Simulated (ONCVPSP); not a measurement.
# Cu: generating and testing an ONCV potential

Task: generate the file, and judge it by its errors in other configurations, its logarithmic derivatives, its ghosts and its cutoff.

Method: ONCVPSP 4.0.1.1 (patched build), PBEsol, scalar-relativistic.

### Step 1. The design

Typed settings, in words:

- element: copper (Cu, Z = 29)
- type: optimised norm-conserving Vanderbilt (ONCV)
- frozen core: [Ar]
- valence charge: 11
- reference configuration: 3d10 4s1
- partial waves: 4s: rc 2.25 bohr, ncon 4, nbas 8, qcut 3.5 1/bohr, 1 projector; p scattering state at 0.16 Ha: rc 2.10 bohr, ncon 3, nbas 7, qcut 3.4 1/bohr, 2 projectors, debl 1.6 Ha; 3d: rc 1.10 bohr, ncon 4, nbas 9, qcut 11.3 1/bohr, 2 projectors, debl 1.9 Ha
- local potential: polynomial inside 1.00 bohr (lpopt 5, dvloc0 0 Ha)
- core correction: not asked for

### Step 2. Generating the potential

Cu.dat

```
# ATOM AND REFERENCE CONFIGURATION
# atsym  z   nc   nv     iexc    psfile
  Cu 29.00    5    2  -116133      upf
#
#   n    l    f
    1    0    2.00
    2    0    2.00
    2    1    6.00
    3    0    2.00
    3    1    6.00
    3    2   10.00
    4    0    1.00
#
# PSEUDOPOTENTIAL AND OPTIMIZATION
# lmax
    2
#
#   l,   rc,      ep,       ncon, nbas, qcut
    0    2.25    0.00    4    8    3.50
    1    2.10    0.16    3    7    3.40
    2    1.10    0.00    4    9   11.30
#
# LOCAL POTENTIAL
# lloc, lpopt,  rc(5),   dvloc0
    4    5    1.00    0.00
#
# VANDERBILT-KLEINMAN-BYLANDER PROJECTORs
# l, nproj, debl
    0    1    2.00
    1    2    1.60
    2    2    1.90
#
# MODEL CORE CHARGE
# icmod, fcfact, rcfact
    0    0.00    0.00
#
# LOG DERIVATIVE ANALYSIS
# epsh1, epsh2, depsh
   -2.00    5.00    0.02
#
# OUTPUT GRID
# rlmax, drl
    6.00    0.01
#
# TEST CONFIGURATIONS
# ncnf
    4
# nvcnf
#   n    l    f
    2
    3    2   10.00
    4    0    0.00
#
    2
    3    2    9.00
    4    0    0.00
#
    2
    3    2    8.00
    4    0    0.00
#
    3
    3    2    9.00
    4    0    1.00
    4    1    1.00
#
```

Command:

```console
$ oncvpsp.x < Cu.dat > Cu.out
```

The output, Cu.out (without the consistency checks and plot data):

```text
ONCVPSP  (Optimized Norm-Conservinng Vanderbilt PSeudopotential)
scalar-relativistic version 4.0.1.1, modified

#   n    l    f        energy (Ha)
    1    0    2.00    -3.2497347E+02
    2    0    2.00    -3.9007500E+01
    2    1    6.00    -3.3677990E+01
    3    0    2.00    -4.2042910E+00
    3    1    6.00    -2.6459231E+00
    3    2   10.00    -1.8594224E-01
    4    0    1.00    -1.6936025E-01

Reference configufation results
  iterations    41
  all-electron total energy (Ha)   -1.65349048D+03

Begin loop to  construct optimized pseudo wave functions
and semi-local pseudopoentials for all angular momenta

Calculating optimized projector #   1

 for l=   0

    Fraction of norm inside rc  0.332930
    Optimizing pswf for qcut=   3.50 a_B^-1,  ecut=   6.12 Ha
    Residual kinetic energy error=  1.66D-04 Ha

    Energy error per electron        Cutoff
         Ha          eV             Ha
         0.01000     0.27211        2.85
         0.00100     0.02721        4.79
         0.00010     0.00272        7.89
         0.00001     0.00027       30.18

   Wellstate for l =  1  n =  4
     eigenvalue =   0.1600
     asymptotic potential =   0.6600
     half-point radius =  3.7128

   Wellstate for l =  1  n =  6
     eigenvalue =   1.7600
     asymptotic potential =   2.2600
     half-point radius =  4.8061

Calculating optimized projector #   1

 for l=   1

    Fraction of norm inside rc  0.263767
    Optimizing pswf for qcut=   3.40 a_B^-1,  ecut=   5.78 Ha
    Residual kinetic energy error=  1.86D-04 Ha

    Energy error per electron        Cutoff
         Ha          eV             Ha
         0.01000     0.27211        1.56
         0.00100     0.02721        4.06
         0.00010     0.00272        7.59
         0.00001     0.00027       32.85

Calculating optimized projector #   2

 for l=   1

    Fraction of norm inside rc  0.146000
    Optimizing pswf for qcut=   3.40 a_B^-1,  ecut=   5.78 Ha
    Residual kinetic energy error=  2.36D-03 Ha

    Energy error per electron        Cutoff
         Ha          eV             Ha
         0.01000     0.27211        4.58
         0.00100     0.02721        6.83
         0.00010     0.00272       31.96
         0.00001     0.00027       67.44

   Wellstate for l =  2  n =  5
     eigenvalue =   1.7141
     asymptotic potential =   2.2141
     half-point radius =  3.9607

Calculating optimized projector #   1

 for l=   2

    Fraction of norm inside rc  0.656064
    Optimizing pswf for qcut=  11.31 a_B^-1,  ecut=  63.96 Ha
    Residual kinetic energy error=  9.46D-04 Ha

    Energy error per electron        Cutoff
         Ha          eV             Ha
         0.01000     0.27211       53.76
         0.00100     0.02721       64.21
         0.00010     0.00272      236.01
         0.00001     0.00027      399.25

Calculating optimized projector #   2

 for l=   2

    Fraction of norm inside rc  0.053919
    Optimizing pswf for qcut=  11.31 a_B^-1,  ecut=  63.96 Ha
    Residual kinetic energy error=  4.25D-04 Ha

    Energy error per electron        Cutoff
         Ha          eV             Ha
         0.01000     0.27211       48.98
         0.00100     0.02721       60.22
         0.00010     0.00272       89.32
         0.00001     0.00027      199.44

Construct Vanderbilt / Kleinmman-Bylander projectors

B matrix Hermiticity error, ll=   1
   1   2   -6.4342E-05

  Orthonormal projector coefficients  4.7929E+00  3.6455E-01

B matrix Hermiticity error, ll=   2
   1   2   -1.9311E-04

  Orthonormal projector coefficients -1.2723E+01 -4.5906E+00

Pseudoatom total energy  -48.406745

Diagnostic tests using Vanderbilt-Kleinman-Bylander pseudopotentials
  1 or more projectors used as specified by nproj input data

   l    rcore       rmatch      e in        delta e   norm test  slope test

   0   2.2625283   2.3312236  -0.1693602  -0.0000005   0.9999998   1.0000272

   1   2.1058055   2.1697423   0.1600000   0.0000379   1.0000169   1.0000169
   1   2.1058055   2.1697423   1.7600000   0.0000862   1.0002338   1.0002338

   2   1.1036626   1.1371722  -0.1859422  -0.0000061   1.0001358   1.0001376
   2   1.1036626   1.1371722   1.7140578   0.0000015   1.0003408   1.0003408

 Testing for bound ghosts
   n   l    E NL Schr. Eq   E Basis Diag.   E Cutoff

       0                       -3.778096     36.45  WARNING - GHOST(-)
   1   0       -0.169361       -0.163354     36.45

   2   1       -0.023382        0.029001     49.62

   3   2       -0.185948       -0.170511    363.70

 Testing for highly-localized positive-energy ghosts
       l    <radius>/rc     E Basis Diag.   E Cutoff

       1        0.446454        3.060565     49.62  WARNING - GHOST(+)

Test configuration 0

   n   l     f        eae           eps        diff
   1   0  2.0000 -324.97347039
   2   0  2.0000  -39.00749990
   2   1  6.0000  -33.67798976
   3   0  2.0000   -4.20429104
   3   1  6.0000   -2.64592314
   3   2 10.0000   -0.18594224   -0.18594830   -6.06D-06
   4   0  1.0000   -0.16936025   -0.16936079   -5.39D-07

    Total energies and differences
      AE_ref= -1.65349048D+03  AE_tst= -1.65349048D+03  dif=  0.00D+00
      PS_ref= -4.84067454D+01  PS_tst= -4.84067454D+01  dif= -1.85D-13
      PSP excitation error=  1.85D-13

Test configuration 1

   n   l     f        eae           eps        diff
   1   0  2.0000 -325.28907822
   2   0  2.0000  -39.31314948
   2   1  6.0000  -33.98450218
   3   0  2.0000   -4.51954537
   3   1  6.0000   -2.96243084
   3   2 10.0000   -0.50135177   -0.49990126    1.45D-03

    Total energies and differences
      AE_ref= -1.65349048D+03  AE_tst= -1.65319260D+03  dif=  2.98D-01
      PS_ref= -4.84067454D+01  PS_tst= -4.81086591D+01  dif=  2.98D-01
      PSP excitation error= -2.09D-04

Test configuration 2

   n   l     f        eae           eps        diff
   1   0  2.0000 -325.91458699
   2   0  2.0000  -39.95090070
   2   1  6.0000  -34.62084051
   3   0  2.0000   -5.14282741
   3   1  6.0000   -3.58067272
   3   2  9.0000   -1.08797326   -1.08830105   -3.28D-04

    Total energies and differences
      AE_ref= -1.65349048D+03  AE_tst= -1.65240935D+03  dif=  1.08D+00
      PS_ref= -4.84067454D+01  PS_tst= -4.73264283D+01  dif=  1.08D+00
      PSP excitation error=  8.16D-04

Test configuration 3

psatom: WARNING lschvkbb convergence error n,l,iter=   3   2   3
ea(ii),et,emin,emax -1.859483E-01 -2.045431E-01 -2.045431E-01 -2.045431E-01
run_config: WARNING for fully non-local PS atom, stg. 1
 WARNING no output for configuration 4

Test configuration 4

   n   l     f        eae           eps        diff
   1   0  2.0000 -325.24255303
   2   0  2.0000  -39.29375499
   2   1  6.0000  -33.96235990
   3   0  2.0000   -4.47626538
   3   1  6.0000   -2.91337700
   3   2  9.0000   -0.42641368   -0.43161530   -5.20D-03
   4   0  1.0000   -0.26285469   -0.26213565    7.19D-04
   4   1  1.0000   -0.07730706   -0.07686912    4.38D-04

    Total energies and differences
      AE_ref= -1.65349048D+03  AE_tst= -1.65323819D+03  dif=  2.52D-01
      PS_ref= -4.84067454D+01  PS_tst= -4.81524450D+01  dif=  2.54D-01
      PSP excitation error= -2.02D-03
```

It took 5.1 s on 1 thread of Neoverse-N1, shared host.

All-electron and pseudo partial waves u(r) = r·R(r), from the program's wave files:

```tsv
r (bohr)	4s AE	4s PS
0.113	0.1146	0.0106
0.225	0.0960	0.0226
0.338	-0.0997	0.0380
0.450	-0.2288	0.0580
0.563	-0.2512	0.0844
0.675	-0.1961	0.1172
0.788	-0.0993	0.1569
0.900	0.0115	0.2016
1.013	0.1227	0.2505
1.125	0.2244	0.3013
1.238	0.3145	0.3534
1.350	0.3906	0.4046
1.463	0.4541	0.4542
1.575	0.5050	0.4996
1.688	0.5453	0.5396
1.800	0.5755	0.5719
1.913	0.5976	0.5960
2.025	0.6122	0.6118
2.138	0.6206	0.6206
2.250	0.6237	0.6237
2.363	0.6223	0.6223
2.475	0.6171	0.6171
2.588	0.6087	0.6087
2.700	0.5978	0.5978
2.813	0.5846	0.5846
2.925	0.5699	0.5699
```

### Step 3. Transferability, from the output's test configurations

1 test gave no usable energy difference (3d8 4s0).

The tests as a table, with energies relative to 3d10 4s1.

```tsv
valence configuration	charge	ΔE all-electron (eV)	error AE − PS (meV)
3d10 4s0	+1	8.106	-5.7
3d9 4s0	+2	29.419	+22
3d9 4s1 4p1	0	6.865	-55
```

### Step 4. Does it scatter like the atom?

Taken from the files of the generation run. The phase is arctan(r·R′/R) of the radial function R, unwrapped, with energies in Ha. A pole is an energy at which the radial function vanishes at the test radius. The pseudo phase is shifted by a multiple of π to meet the all-electron one at the reference energy. Levels narrower than the energy grid can be missing from the poles. The last column is the largest difference on the grid between −0.5 and +0.5 Ha.

```tsv
channel	radius (bohr)	reference (Ha)	poles AE	poles PS	window around the reference with phases within 0.05 rad (Ha)	largest difference near zero (rad)
s	2.29	-0.17	1.11	1.05, 4.54	below 1.7	0.003
p	2.13	0.16	2.18	2.17, 3.15	below 2.8	0.003
d	1.12	-0.19	1.31	1.31	the whole range	0.000
```

Phases (rad) along the scan:

```tsv
E (Ha)	s AE	s PS	d AE	d PS
-1.98	1.239	1.238	0.608	0.608
-1.62	1.175	1.172	0.362	0.362
-1.26	1.063	1.060	0.002	0.002
-0.90	0.830	0.826	-0.433	-0.433
-0.54	0.209	0.205	-0.817	-0.817
-0.18	-0.777	-0.777	-1.087	-1.087
0.18	-1.233	-1.234	-1.268	-1.268
0.54	-1.420	-1.425	-1.394	-1.394
0.90	-1.525	-1.535	-1.487	-1.487
1.26	-1.601	-1.620	-1.562	-1.562
1.62	-1.669	-1.710	-1.624	-1.624
1.98	-1.747	-1.848	-1.680	-1.680
2.34	-1.862	-2.220	-1.733	-1.733
2.70	-2.096	-3.666	-1.786	-1.786
3.06	-2.805	-4.349	-1.842	-1.842
3.42	-3.920	-4.527	-1.903	-1.903
3.78	-4.318	-4.611	-1.974	-1.973
4.14	-4.469	-4.665	-2.059	-2.058
4.50	-4.548	-4.707	-2.167	-2.165
4.86	-4.598	-4.746	-2.308	-2.304
```

### Step 5. Convergence and ghost test

Read off the output, the cutoffs (Ha) at which the residual kinetic energy of the hardest occupied pseudo-wave falls to 1 and 0.1 mHa per electron: 64 Ha and 236 Ha.

The program's own ghost test: GHOST(-) flagged for s at -102.8 eV; GHOST(+) flagged for p at 83.3 eV.

Cutoff (Ha) at which the first wave of each channel reaches a given error (Ha per electron):

```tsv
error	s	p	d
1.0e-02	2.8	1.6	53.8
3.2e-03	3.9	2.6	58.4
1.0e-03	4.8	4.1	64.2
3.2e-04	5.6	5.3	124.3
1.0e-04	7.9	7.6	236.0
3.2e-05	18.9	19.9	262.9
1.0e-05	30.2	32.8	399.2
```

### Step 6. Results

```
                                                quantity                                       value
  cutoffs for 1 and 0.1 mHa per electron, occupied waves                            64 Ha and 236 Ha
                                            bound ghosts                             s at -102.81 eV
                                          GHOST(+) flags                                  p at 83 eV
                            largest test error (AE − PS)  -55 meV, for 3d9 4s1 4p1 (1 test unsolved)
largest phase difference near zero energy, channels read                                   0.003 rad
```

**Reading.** A bound ghost (s) makes it unfit for use: electrons can fall into a state that the atom doesn't have. The worst unpolarised test, 3d9 4s1 4p1, is off by 55 meV on 6.9 eV; by total energies transferability rates as fair where solved. Of the tests 1 gave no usable energy difference, which is a warning in itself. It counts as hard, with 64 Ha needed at the looser tolerance. The tighter tolerance needs 236 Ha, and converged work needs a cutoff nearer that. At the looser tolerance the 3d wave is the slowest; 4s needs 5 Ha. Near zero energy the phases of the channels with partial waves agree within 0.003 rad. The program also flags highly localised states, GHOST(+) (p). These are tests on the free atom; a crystal test is still owed.
